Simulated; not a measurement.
# Y2Si2F: from a guess to a relaxed structure

The task: take a trial cell of Y2Si2F to zero force and stress.

Method: DFT PBE, scalar-relativistic, plane waves, PAW.

**1. Starting point**

Symmetry: P6/mmm, No. 191, hexagonal system. The conventional cell has a = 4.950 Å, b = 4.950 Å, c = 5.015 Å, α = 90.00°, β = 90.00°, γ = 120.00°. Y (site symmetry -6m2) has 3 Y at 2.86 Å and 3 F at 2.86 Å and 6 Si at 3.25 Å in its first shell of neighbours. Si (site symmetry 6mm) has 1 F at 1.55 Å in its first shell of neighbours. Around F (site symmetry 6/mmm) lie 2 Si at 1.55 Å.

As a file:

```
Y Si F
1.0
     4.94991    0.00000    0.00000
    -2.47496    4.28675    0.00000
     0.00000    0.00000    5.01467
Y Si F
2 2 1
Direct
  0.33333 0.66667 0.50000
  0.66667 0.33333 0.50000
  0.00000 0.00000 0.19061
  0.00000 0.00000 0.80939
  0.00000 0.00000 0.50000
```

Recipe of the guess: random cell by space group and Wyckoff sites (P6/mmm, No. 191). Its size is a rough estimate.

**2. A first look at the guess**

Input file input.yaml:

```yaml
crystal:
  lattice:
    - [4.94991289, 0.0, 0.0]
    - [-2.47495645, 4.28675031, 0.0]
    - [0.0, 0.0, 5.01466965]
  atoms:
    - { symbol: "Y", position: [0.33333333, 0.66666667, 0.5] }
    - { symbol: "Y", position: [0.66666667, 0.33333333, 0.5] }
    - { symbol: Si, position: [0.0, 0.0, 0.19061397] }
    - { symbol: Si, position: [0.0, 0.0, 0.80938603] }
    - { symbol: F, position: [0.0, 0.0, 0.5] }
basis:
  ecutwfc: 420
kpoints:
  mp_grid: { grid: [6, 6, 4] }
hamiltonian:
  xc: pbe
scf:
  occupations: { method: gaussian, width: 0.1 }
  lower_state_search: "off"
output:
  forces: true
  stress: true
  eigenvalues: true
```

On the command line:

```
> dft run input.yaml --threads 1 --pin off --max-ram 2560MiB --backend cpu --events-out ev --progress --plain --runs-dir out
```

Output, shortened:

```text
[...]
SCF converged after 9 iterations
Free energy (F): -9768.286011 eV
[...]
E sigma→0 (E₀):  -9768.271865 eV
Entropy (-TS):   -0.028293 eV (-5.659 meV/atom)
Fermi energy:    8.972232 eV
[...]
--- Forces (eV/Å), atoms counted from 1 ---
  atom   1  Y      0.00000000     0.00000000    -0.00000000
  atom   2  Y      0.00000000    -0.00000000     0.00000000
  atom   3  Si    -0.00000000    -0.00000000     0.94369519
  atom   4  Si     0.00000000     0.00000000    -0.94369519
  atom   5  F      0.00000000    -0.00000000     0.00000000
[...]
--- Stress (GPa, compression-positive) ---
       11.208526       0.000000       0.000000
        0.000000      11.208526       0.000000
        0.000000       0.000000      61.678597
  P = ⅓ Tr σ = 28.0319 GPa (280.319 kbar)
--- Band table (eV; the first three rows and the last of 21) ---
  k-point 0: bands = ["-33.8661", "-33.4460", "-22.1301", "-14.4962", "-14.4962", "-13.8394", "-13.4278", "-13.2462", "-13.2462", "-6.4354", "-2.7240", "-2.7240", "-0.4250", "6.7044", "7.6091", "7.6325", "7.6325", "9.2710", "9.4170", "9.4170", "9.4835", "9.4835", "10.7842", "10.7842"]
[...]
```

It took 1.6 s on 1 thread of AMD EPYC 9R45 (Zen 5), shared host; peak memory 0.41 GiB.

From the probe: pressure 28.0 GPa, largest force 0.94 eV/Å, gap on this mesh none (metal). A guess like this is first relaxed loosely on the coarse mesh.

**3. Spin check on a coarse mesh**

Changes to input.yaml since step 2:

```diff
@@ -10,3 +10,3 @@
     - { symbol: Si, position: [0.0, 0.0, 0.80938603] }
-    - { symbol: F, position: [0.0, 0.0, 0.5] }
+    - { symbol: F, position: [0.0, 0.0, 0.5], spin: 1.0 }
 basis:
@@ -24 +24,4 @@
   eigenvalues: true
+  populations: true
+magnetization:
+  spin_polarized: true
```

On the command line:

```
> dft run input.yaml --threads 1 --pin off --max-ram 2560MiB --backend cpu --events-out ev --progress --plain --runs-dir out
```

Output, shortened:

```text
[...]
SCF converged after 16 iterations
Magnetization: 0.0000 μB (18.5000 up, 18.5000 down)
Absolute magnetization: 0.0000 μB (∫|ρ↑−ρ↓|, with the PAW one-centre terms)
Spin contamination: 0.0000 ħ² per cell (⟨S²⟩ above its minimum at these occupations)
[...]
        0.000000      11.208536       0.000000
        0.000000       0.000000      61.678427
  P = ⅓ Tr σ = 28.0318 GPa (280.318 kbar)
--- Band table (eV; the first three rows and the last of 42) ---
[... band rows left out ...]
[...]
--- Löwdin populations: 5 sites ---
  site symbol       q [e]    m [muB]
     0      Y     10.8186     0.0000
     1      Y     10.8186     0.0000
     2     Si      3.8674    -0.0000
     3     Si      3.8674    -0.0000
     4      F      7.3595    -0.0000
  spilling = 0.007257 (of n_electrons = 37.000000)
```

It took 5 s on 1 thread of AMD EPYC 9R45 (Zen 5), shared host; peak memory 0.45 GiB.

Per atom:

```
atom  Löwdin electrons
  Y1             10.82
  Y2             10.82
 Si3              3.87
 Si4              3.87
  F5              7.36
```

The Löwdin counts miss 0.27 of the 37 electrons, which the atomic orbitals do not span, so they are no charges.

The same cell is solved with trial moments on F. The largest site moment that stays is 0.00 μB and the cell's total 0.00 μB. The workflow keeps spin only above 0.25 μB on a site, so the next run goes without spin.

**4. A loose first relaxation**

Changes to input.yaml since step 3:

```diff
@@ -10,3 +10,3 @@
     - { symbol: Si, position: [0.0, 0.0, 0.80938603] }
-    - { symbol: F, position: [0.0, 0.0, 0.5], spin: 1.0 }
+    - { symbol: F, position: [0.0, 0.0, 0.5] }
 basis:
@@ -24,4 +24,6 @@
   eigenvalues: true
-  populations: true
-magnetization:
-  spin_polarized: true
+relax:
+  adjacent_minimum: "off"
+  f_tol: 0.04
+  max_steps: 70
+  cell: { stress_tol: 0.4 }
```

On the command line:

```
> dft run input.yaml --threads 1 --pin off --max-ram 2560MiB --backend cpu --events-out ev --progress --plain --runs-dir out
```

Output:

```text
Warning: RAYON_NUM_THREADS=1 ignored (pool sized by the plan → 1); use --threads N
Engine: dft, x86_64-unknown-linux-gnu
Pseudopotentials: kind: paw
Pseudopotential: Y, paw, valence charge 11, recommended cutoff 420 eV (normal), Y.paw
Pseudopotential: Si, paw, valence charge 4, recommended cutoff 420 eV (normal), Si.paw
Pseudopotential: F, paw, valence charge 7, recommended cutoff 420 eV (normal), F.paw
Functional definition: PBE
  parameter kappa = 0.804
  parameter beta = 0.06672455060314922
  exchange = pbe_x(kappa = kappa, mu = beta*pi^2/3)
  correlation = pbe_c(beta = beta)
Crystal: 5 atoms, lattice volume = 106.406 Å³
Basis set: ecut = 420 eV, 2099 PW (Γ), exchange–correlation on 72×72×72 points (8 copies of the dense FFT grid, shifted against one another)
Bands: 24, of which v1, the nominal top of the filled ones, is band 19 counted from 1 (18 counted from 0)
Symmetry: 24 space group operations
Space group: P6/mmm (ITA 191), of the structure as read, at distance tolerance 4.7e-5 Å
k-points: 21 of 144
Non-local potential: Y, projectors of the file, l = 0: 3, l = 1: 2, l = 2: 2, l = 3: 1
Non-local potential: Si, projectors of the file, l = 0: 2, l = 1: 2, l = 2: 2
Non-local potential: F, projectors of the file, l = 0: 2, l = 1: 2, l = 2: 1
PAW form: soft (Blöchl's): semilocal exchange-correlation on the pseudo side does not see the compensation charge
PAW one-centre angular grid: Y, 590 points (default); XC on 64 Gauss nodes
PAW one-centre angular grid: Si, 110 points (default); XC on 64 Gauss nodes
PAW one-centre angular grid: F, 110 points (default); XC on 64 Gauss nodes
Initial density: superposition of atomic densities (neutral atoms: chi_scale 0, normalization atom), corrected by the library's trained network
Initial wavefunctions: pseudopotential atomic-orbital guess
Functional: x = pbe(κ = 0.804, μ = 0.2195149727645171), c = pbe(β = 0.06672455060314922)
SCF iter   1: F=—  HF=-9768.320287 eV  |F-HF|=—  |Δ(HF+E_count)|=         —  Δρ=9.22e-3  dr2=1.51e-1  ethr=1.77e-3  ⟨swp⟩=6.1  Hψ=2519  notcnv=0
preconditioner: auto → Kerker (q_TF=auto, 2.288 Å⁻¹)  [metal: Δε(μ)=0.045 eV  Ē_g=7.480 eV  σ=0.100 eV  W_gap=0.25  n_scr=20 (ndim 8)  ℏωp=15.7 eV  f_vac=0.008  D(μ)=5.33/eV (n_scr^D=58)]
SCF iter   2: F=—  HF=-9768.298455 eV  |F-HF|=—  |Δ(HF+E_count)|=   2.18e-2  Δρ=5.43e-3  dr2=6.26e-2  ethr=4.08e-4  ⟨swp⟩=1.0  Hψ=672  notcnv=0
SCF iter   3: F=—  HF=-9768.286354 eV  |F-HF|=—  |Δ(HF+E_count)|=   1.21e-2  Δρ=1.88e-3  dr2=7.56e-3  ethr=1.69e-4  ⟨swp⟩=2.0  Hψ=611  notcnv=0
SCF iter   4: F=—  HF=-9768.285371 eV  |F-HF|=—  |Δ(HF+E_count)|=   9.82e-4  Δρ=1.28e-3  dr2=2.25e-3  ethr=2.04e-5  ⟨swp⟩=2.2  Hψ=789  notcnv=0
SCF iter   5: F=—  HF=-9768.285082 eV  |F-HF|=—  |Δ(HF+E_count)|=   2.90e-4  Δρ=4.19e-4  dr2=2.48e-4  ethr=6.08e-6  ⟨swp⟩=2.0  Hψ=762  notcnv=0
SCF iter   6: F=—  HF=-9768.285301 eV  |F-HF|=—  |Δ(HF+E_count)|=   2.19e-4  Δρ=1.54e-4  dr2=4.87e-5  ethr=6.70e-7  ⟨swp⟩=2.0  Hψ=645  notcnv=0
SCF iter   7: F=—  HF=-9768.286007 eV  |F-HF|=—  |Δ(HF+E_count)|=   7.06e-4  Δρ=5.32e-5  dr2=4.69e-6  ethr=1.32e-7  ⟨swp⟩=2.0  Hψ=699  notcnv=0  defer=5
SCF iter   8: F=—  HF=-9768.286011 eV  |F-HF|=—  |Δ(HF+E_count)|=   4.30e-6  Δρ=1.07e-5  dr2=2.11e-7  ethr=1.27e-8  ⟨swp⟩=2.0  Hψ=639  notcnv=0  defer=5
SCF iter   9: F=-9768.286011 eV  HF=-9768.286011 eV  |F-HF|=3.64e-9  |Δ(HF+E_count)|=   2.72e-7  Δρ=1.95e-6  dr2=4.56e-9  ethr=2.70e-10  ⟨swp⟩=8.1  Hψ=2072  notcnv=0
SCF 1 converged in 9 iterations: F = -9768.286011 eV  dr2 = 4.56e-9
relax step   1: F+E_penalty+E_count = -9768.28601131 eV  Δ(F+E_penalty+E_count) = +0.000e0 eV  max|allowed force component| = 9.437e-1 eV/Å  Δτ_max = 0.0000 Å  P = +28.032 GPa  Ω = 106.406 Å³  (9 SCF iters, dr2 threshold 1.00e-7 eV, accepted)
Crystal: 5 atoms, lattice volume = 115.577 Å³
Basis set: ecut = 420 eV, 2279 PW (Γ), exchange–correlation on 72×72×72 points (8 copies of the dense FFT grid, shifted against one another)
Initial density: handed on by an earlier stage of this run
Initial wavefunctions: those handed on with the density
iter 1 solved again at ethr=1.11e-3 eV; its pass at ethr=3.10e-3 eV (dr2=4.10e-1 eV) is discarded
SCF iter   1: F=—  HF=-9770.185352 eV  |F-HF|=—  |Δ(HF+E_count)|=         —  Δρ=1.39e-2  dr2=4.26e-1  ethr=1.11e-3  ⟨swp⟩=1.0  Hψ=2848  notcnv=0
preconditioner: auto → LDOS  [metal: Δε(μ)=0.042 eV  Ē_g=6.209 eV  σ=0.100 eV  W_gap=0.22  n_scr=20 (ndim 8)  ℏωp=14.2 eV  f_vac=0.036  D(μ)=5.37/eV (n_scr^D=58)  β→1.0]
SCF iter   2: F=—  HF=-9770.050001 eV  |F-HF|=—  |Δ(HF+E_count)|=   1.35e-1  Δρ=1.16e-2  dr2=8.79e-2  ethr=1.11e-3  ⟨swp⟩=2.1  Hψ=753  notcnv=0
SCF iter   3: F=—  HF=-9770.054229 eV  |F-HF|=—  |Δ(HF+E_count)|=   4.23e-3  Δρ=3.59e-3  dr2=2.00e-2  ethr=2.38e-4  ⟨swp⟩=2.0  Hψ=818  notcnv=0  defer=1
SCF iter   4: F=—  HF=-9770.049793 eV  |F-HF|=—  |Δ(HF+E_count)|=   4.44e-3  Δρ=7.20e-4  dr2=3.37e-4  ethr=5.40e-5  ⟨swp⟩=2.0  Hψ=688  notcnv=0  defer=1
SCF iter   5: F=—  HF=-9770.050714 eV  |F-HF|=—  |Δ(HF+E_count)|=   9.21e-4  Δρ=1.55e-4  dr2=1.58e-5  ethr=9.10e-7  ⟨swp⟩=2.0  Hψ=836  notcnv=0  defer=1
SCF iter   6: F=—  HF=-9770.050717 eV  |F-HF|=—  |Δ(HF+E_count)|=   3.75e-6  Δρ=3.94e-5  dr2=1.48e-6  ethr=4.26e-8  ⟨swp⟩=2.0  Hψ=887  notcnv=0  defer=1
SCF iter   7: F=-9770.050717 eV  HF=-9770.050717 eV  |F-HF|=5.64e-9  |Δ(HF+E_count)|=   7.09e-8  Δρ=8.37e-6  dr2=3.85e-8  ethr=1.35e-9  ⟨swp⟩=7.3  Hψ=2267  notcnv=0
SCF 2 converged in 7 iterations: F = -9770.050717 eV  dr2 = 3.85e-8
relax step   2: F+E_penalty+E_count = -9770.05071733 eV  Δ(F+E_penalty+E_count) = -1.765e0 eV  max|allowed force component| = 2.050e0 eV/Å  Δτ_max = 0.0338 Å  P = +17.219 GPa  Ω = 115.577 Å³  energy of the carried Pulay correction = -5.213e-3 eV  (7 SCF iters, dr2 threshold 5.00e-7 eV, accepted)
Crystal: 5 atoms, lattice volume = 124.671 Å³
Basis set: ecut = 420 eV, 2473 PW (Γ), exchange–correlation on 72×72×72 points (8 copies of the dense FFT grid, shifted against one another)
iter 1 solved again at ethr=8.54e-4 eV; its pass at ethr=3.10e-3 eV (dr2=3.16e-1 eV) is discarded
SCF iter   1: F=—  HF=-9771.249439 eV  |F-HF|=—  |Δ(HF+E_count)|=         —  Δρ=9.95e-3  dr2=3.27e-1  ethr=8.54e-4  ⟨swp⟩=1.0  Hψ=2837  notcnv=0
preconditioner: auto → LDOS  [metal: Δε(μ)=0.010 eV  Ē_g=6.850 eV  σ=0.100 eV  W_gap=0.06  n_scr=20 (ndim 8)  ℏωp=14.5 eV  f_vac=0.047  D(μ)=4.91/eV (n_scr^D=28)  β→1.0]
SCF iter   2: F=—  HF=-9771.167739 eV  |F-HF|=—  |Δ(HF+E_count)|=   8.17e-2  Δρ=8.47e-3  dr2=6.55e-2  ethr=8.54e-4  ⟨swp⟩=2.1  Hψ=752  notcnv=0
SCF iter   3: F=—  HF=-9771.161508 eV  |F-HF|=—  |Δ(HF+E_count)|=   6.23e-3  Δρ=1.81e-3  dr2=9.47e-3  ethr=1.77e-4  ⟨swp⟩=2.0  Hψ=803  notcnv=0
SCF iter   4: F=—  HF=-9771.158903 eV  |F-HF|=—  |Δ(HF+E_count)|=   2.60e-3  Δρ=3.64e-4  dr2=1.06e-4  ethr=2.56e-5  ⟨swp⟩=2.0  Hψ=700  notcnv=0
SCF iter   5: F=—  HF=-9771.159879 eV  |F-HF|=—  |Δ(HF+E_count)|=   9.76e-4  Δρ=5.82e-5  dr2=6.73e-6  ethr=2.86e-7  ⟨swp⟩=2.0  Hψ=855  notcnv=0
SCF iter   6: F=-9771.159879 eV  HF=-9771.159879 eV  |F-HF|=3.56e-8  |Δ(HF+E_count)|=   3.60e-7  Δρ=1.49e-5  dr2=2.00e-7  ethr=1.35e-9  ⟨swp⟩=7.6  Hψ=2501  notcnv=0
SCF 3 converged in 6 iterations: F = -9771.159879 eV  dr2 = 2.00e-7
relax step   3: F+E_penalty+E_count = -9771.15987896 eV  Δ(F+E_penalty+E_count) = -1.109e0 eV  max|allowed force component| = 1.148e0 eV/Å  Δτ_max = 0.0078 Å  P = +9.513 GPa  Ω = 124.671 Å³  energy of the carried Pulay correction = -9.976e-3 eV  (6 SCF iters, dr2 threshold 5.00e-7 eV, accepted)
[... from here on, the SCF cycles and remarks between the steps are left out ...]
relax step   4: F+E_penalty+E_count = -9771.74574475 eV  Δ(F+E_penalty+E_count) = -5.859e-1 eV  max|allowed force component| = 4.693e-1 eV/Å  Δτ_max = 0.0110 Å  P = +4.243 GPa  Ω = 132.973 Å³  energy of the carried Pulay correction = -1.401e-2 eV  (6 SCF iters, dr2 threshold 5.00e-7 eV, accepted)
relax step   5: F+E_penalty+E_count = -9771.95554651 eV  Δ(F+E_penalty+E_count) = -2.098e-1 eV  max|allowed force component| = 1.850e-1 eV/Å  Δτ_max = 0.0071 Å  P = +0.661 GPa  Ω = 139.420 Å³  energy of the carried Pulay correction = -1.696e-2 eV  (6 SCF iters, dr2 threshold 5.00e-7 eV, accepted)
relax step   6: F+E_penalty+E_count = -9771.96383666 eV  Δ(F+E_penalty+E_count) = -8.290e-3 eV  max|allowed force component| = 9.011e-2 eV/Å  Δτ_max = 0.0036 Å  P = +0.044 GPa  Ω = 140.452 Å³  energy of the carried Pulay correction = -1.742e-2 eV  (5 SCF iters, dr2 threshold 5.00e-7 eV, accepted)
relax step   7: F+E_penalty+E_count = -9771.96457862 eV  Δ(F+E_penalty+E_count) = -7.420e-4 eV  max|allowed force component| = 5.037e-3 eV/Å  Δτ_max = 0.0044 Å  P = +0.077 GPa  Ω = 139.925 Å³  energy of the carried Pulay correction = -1.719e-2 eV  (4 SCF iters, dr2 threshold 5.00e-7 eV, accepted)
relax step   8: F+E_penalty+E_count = -9772.13350256 eV  Δ(F+E_penalty+E_count) = -1.689e-1 eV  max|allowed force component| = 7.532e-2 eV/Å  Δτ_max = 0.0000 Å  P = +1.574 GPa  Ω = 139.925 Å³  stress off target by 2.79e0 GPa  SCF on the basis re-selected at this cell (its energy is not comparable with the rows above)  (7 SCF iters)
relax step   9: F+E_penalty+E_count = -9772.16183695 eV  Δ(F+E_penalty+E_count) = -2.833e-2 eV  max|allowed force component| = 2.756e-2 eV/Å  Δτ_max = 0.0009 Å  P = +0.299 GPa  Ω = 144.570 Å³  energy of the carried Pulay correction = -2.941e-3 eV  (6 SCF iters, dr2 threshold 5.00e-7 eV, accepted)
relax step  10: F+E_penalty+E_count = -9772.16234582 eV  Δ(F+E_penalty+E_count) = -5.089e-4 eV  max|allowed force component| = 6.057e-4 eV/Å  Δτ_max = 0.0012 Å  P = -0.022 GPa  Ω = 145.776 Å³  energy of the carried Pulay correction = -3.842e-3 eV  (5 SCF iters, dr2 threshold 5.00e-7 eV, accepted)
iter 1 solved again at ethr=7.97e-7 eV; its pass at ethr=3.10e-3 eV (dr2=2.95e-4 eV) is discarded
SCF iter   1: F=—  HF=-9772.166484 eV  |F-HF|=—  |Δ(HF+E_count)|=         —  Δρ=1.97e-4  dr2=8.24e-6  ethr=7.97e-7  ⟨swp⟩=3.1  Hψ=3668  notcnv=0
preconditioner: auto → LDOS  [metal: Δε(μ)=0.092 eV  Ē_g=5.501 eV  σ=0.100 eV  W_gap=0.48  n_scr=22 (ndim 8)  ℏωp=13.4 eV  f_vac=0.057  D(μ)=2.48/eV (n_scr^D=20)  β→1.0]
SCF iter   2: F=—  HF=-9772.166550 eV  |F-HF|=—  |Δ(HF+E_count)|=   6.58e-5  Δρ=9.20e-5  dr2=6.09e-6  ethr=2.23e-8  ⟨swp⟩=2.0  Hψ=840  notcnv=0
SCF iter   3: F=—  HF=-9772.166548 eV  |F-HF|=—  |Δ(HF+E_count)|=   1.75e-6  Δρ=1.00e-5  dr2=3.90e-8  ethr=1.65e-8  ⟨swp⟩=2.0  Hψ=796  notcnv=0
SCF iter   4: F=—  HF=-9772.166551 eV  |F-HF|=—  |Δ(HF+E_count)|=   2.68e-6  Δρ=1.52e-6  dr2=3.08e-9  ethr=8.65e-12  ⟨swp⟩=7.2  Hψ=2146  notcnv=0
SCF iter   5: F=-9772.166551 eV  HF=-9772.166551 eV  |F-HF|=5.28e-11  |Δ(HF+E_count)|=  3.07e-10  Δρ=3.23e-7  dr2=1.26e-10  ethr=8.32e-12  ⟨swp⟩=3.0  Hψ=1769  notcnv=0
SCF 11 converged in 5 iterations: F = -9772.166551 eV  dr2 = 1.26e-10
relax step  11: F+E_penalty+E_count = -9772.16655109 eV  Δ(F+E_penalty+E_count) = -4.205e-3 eV  max|allowed force component| = 2.325e-4 eV/Å  Δτ_max = 0.0000 Å  P = -0.006 GPa  Ω = 145.776 Å³  stress off target by 1.52e-2 GPa  SCF on the basis re-selected at this cell (its energy is not comparable with the rows above)  (5 SCF iters)
basis re-selected at this cell: Δ(F+E_penalty+E_count) = -4.205e-3 eV, ΔP = +0.016 GPa vs the last step (what re-selecting the basis moved, of the pressure what is left beyond the Pulay correction that the steps carried, after the strain that the cell walked since its last selection, with what the two solves' SCF thresholds leave and, on support functions, any second-order correction that the steps lacked; it is no measure of the basis error at this ecutwfc). This SCF's stress stands 1.52e-2 GPa from its target on what of the cell is left free (relax.cell.stress_tol is 4.00e-1 GPa) and its largest allowed force component is 2.33e-4 eV/Å (relax.f_tol is 4.00e-2 eV/Å): within both
SCF converged after 5 iterations
Free energy (F): -9772.166551 eV
Harris-Foulkes:  -9772.166551 eV  (|F-HF|=5.28e-11)
Internal energy: -9772.154126 eV  (E = F + TS)
E sigma→0 (E₀):  -9772.160339 eV
Entropy (-TS):   -0.012425 eV (-2.485 meV/atom)
Fermi energy:    5.508569 eV
--- Per-component energies (eV) ---
  E_band       = -385.120029
  E_kinetic    = 892.619512
  E_local      = -3000.853747  (includes V_loc(G=0)·N_el)
  E_nonlocal   = 225.554262
  E_hartree    = 1130.907384
  E_xc         = -532.332206
  E_vxc        = -587.908657  (∫ρ·V_xc dr)
  E_paw        = -6875.431682  (= ΣΔE_a)
  E_vpaw       = -176.348198  (= ΣTr[D̂ρ^β])
  E_aug_tail   = 0.002057  (compensation charges beyond the density's cutoff)
  E_ewald      = -1612.619707
  E_smearing   = -0.012425  (= −TS)
  E_closure    = -0.000000  (closes the sum)
  Σ components = -9772.166551   (vs F -9772.166551, Δ=0.00e0)
--- Forces (eV/Å), atoms counted from 1 ---
  atom   1  Y      0.00000000     0.00000000     0.00000000
  atom   2  Y      0.00000000    -0.00000000     0.00000000
  atom   3  Si    -0.00000000    -0.00000000     0.00023253
  atom   4  Si     0.00000000     0.00000000    -0.00023253
  atom   5  F     -0.00000000    -0.00000000     0.00000000
  max |Σ_I F_I| component: 4.63e-18 eV/Å
--- Stress (GPa, compression-positive) ---
       -0.001089       0.000000      -0.000000
       -0.000000      -0.001089      -0.000000
       -0.000000      -0.000000      -0.015170
  P = ⅓ Tr σ = -0.0058 GPa (-0.058 kbar)
--- Band table (eV; the first three rows and the last of 21) ---
  k-point 0: bands = ["-37.8457", "-37.6066", "-20.9683", "-18.2271", "-18.2271", "-17.7921", "-17.5464", "-17.3773", "-17.3773", "-4.9845", "-2.5159", "-2.3785", "-2.3785", "2.8051", "3.1441", "5.1153", "5.1153", "5.9808", "5.9808", "6.0633", "6.0633", "6.1732", "6.8240", "6.8240"]
  k-point 1: bands = ["-37.8457", "-37.6066", "-20.9681", "-18.2271", "-18.2271", "-17.7923", "-17.5465", "-17.3773", "-17.3773", "-5.1160", "-2.3751", "-2.3751", "-2.0427", "1.3639", "4.3894", "4.8915", "4.8915", "5.9156", "5.9156", "6.1921", "6.1921", "6.2507", "6.8471", "6.8471"]
  k-point 2: bands = ["-37.8457", "-37.6066", "-20.9679", "-18.2271", "-18.2271", "-17.7925", "-17.5465", "-17.3773", "-17.3773", "-5.2265", "-2.3717", "-2.3717", "-1.3699", "0.3490", "4.7239", "4.7239", "5.0766", "5.8565", "5.8565", "6.2658", "6.2658", "6.3803", "6.8659", "6.8659"]
  k-point 20: bands = ["-37.7275", "-37.7275", "-20.9991", "-18.2973", "-17.8092", "-17.8092", "-17.6698", "-17.6698", "-17.2418", "-5.2334", "-2.3528", "-2.3528", "-1.2443", "1.0419", "3.6846", "3.6846", "4.8169", "4.8169", "5.2172", "5.2531", "6.3588", "6.3588", "8.1481", "8.1481"]
--- Relaxed structure (9 steps of the walk, 9 accepted, 2 SCFs on fresh bases) ---
  F+E_penalty+E_count = -9772.16655109 eV   max|allowed force component| = 2.325e-4 eV/Å   (the final SCF, on the basis selected at the relaxed cell)
  cell:  # Å, volume = 145.7760 Å³
    - [5.216545673236243, 3.042249534733152e-9, -2.6823827697562095e-34]
    - [-2.6082728392527867, 4.517661071503259, 3.371816612102624e-33]
    - [-1.2228636629621829e-33, 3.787480511674539e-33, 6.185705812716637]
  atoms:
    - { symbol: Y, position: [0.33333333333333337, 0.6666666666666666, 0.5] }
    - { symbol: Y, position: [0.6666666666666666, 0.33333333333333326, 0.5] }
    - { symbol: Si, position: [-7.393861752055652e-34, -7.450477805993227e-35, 0.19016595119955787] }
    - { symbol: Si, position: [-5.421257903299413e-34, 2.658210728772222e-35, 0.8098340488004419] }
    - { symbol: F, position: [-2.7246914785415267e-36, -1.647341837276387e-35, 0.5] }
```

Wall time 18 s (1 thread of AMD EPYC 9R45 (Zen 5), shared host); peak memory 0.45 GiB.

Step by step:

| step | energy from step 1 (eV/cell) | largest force component (eV/Å) | pressure (GPa) | volume (Å³) |
| --- | --- | --- | --- | --- |
| 1 | 0.0000 | 0.9437 | 28.03 | 106.41 |
| 2 | -1.7647 | 2.0505 | 17.22 | 115.58 |
| 3 | -2.8739 | 1.1484 | 9.51 | 124.67 |
| 4 | -3.4597 | 0.4693 | 4.24 | 132.97 |
| 5 | -3.6695 | 0.1850 | 0.66 | 139.42 |
| 6 | -3.6778 | 0.0901 | 0.04 | 140.45 |
| 7 | -3.6786 | 0.0050 | 0.08 | 139.93 |
| 8 | -3.8475 | 0.0753 | 1.57 | 139.93 |
| 9 | -3.8758 | 0.0276 | 0.30 | 144.57 |
| 10 | -3.8763 | 0.0006 | -0.02 | 145.78 |
| 11 | -3.8805 | 0.0002 | -0.01 | 145.78 |

Step 1 is the start. Steps 8, 11 each repeat the geometry before them on a plane-wave basis chosen anew, so the energy can jump there without any move.

|  | before | after | change |
| --- | --- | --- | --- |
| a (Å) | 4.950 | 5.217 | +5.4 % |
| b (Å) | 4.950 | 5.217 | +5.4 % |
| c (Å) | 5.015 | 6.186 | +23.4 % |
| volume (Å³/atom) | 21.28 | 29.16 | +37.0 % |
| shortest distance (Å) | 1.551 | 1.917 | +23.5 % |
| space group (0.01 Å) | P6/mmm | P6/mmm | same |


Forces and stress were held to the start's 24 operations: a distortion of lower symmetry was not tested.

(Continued in part 2 of 2.)
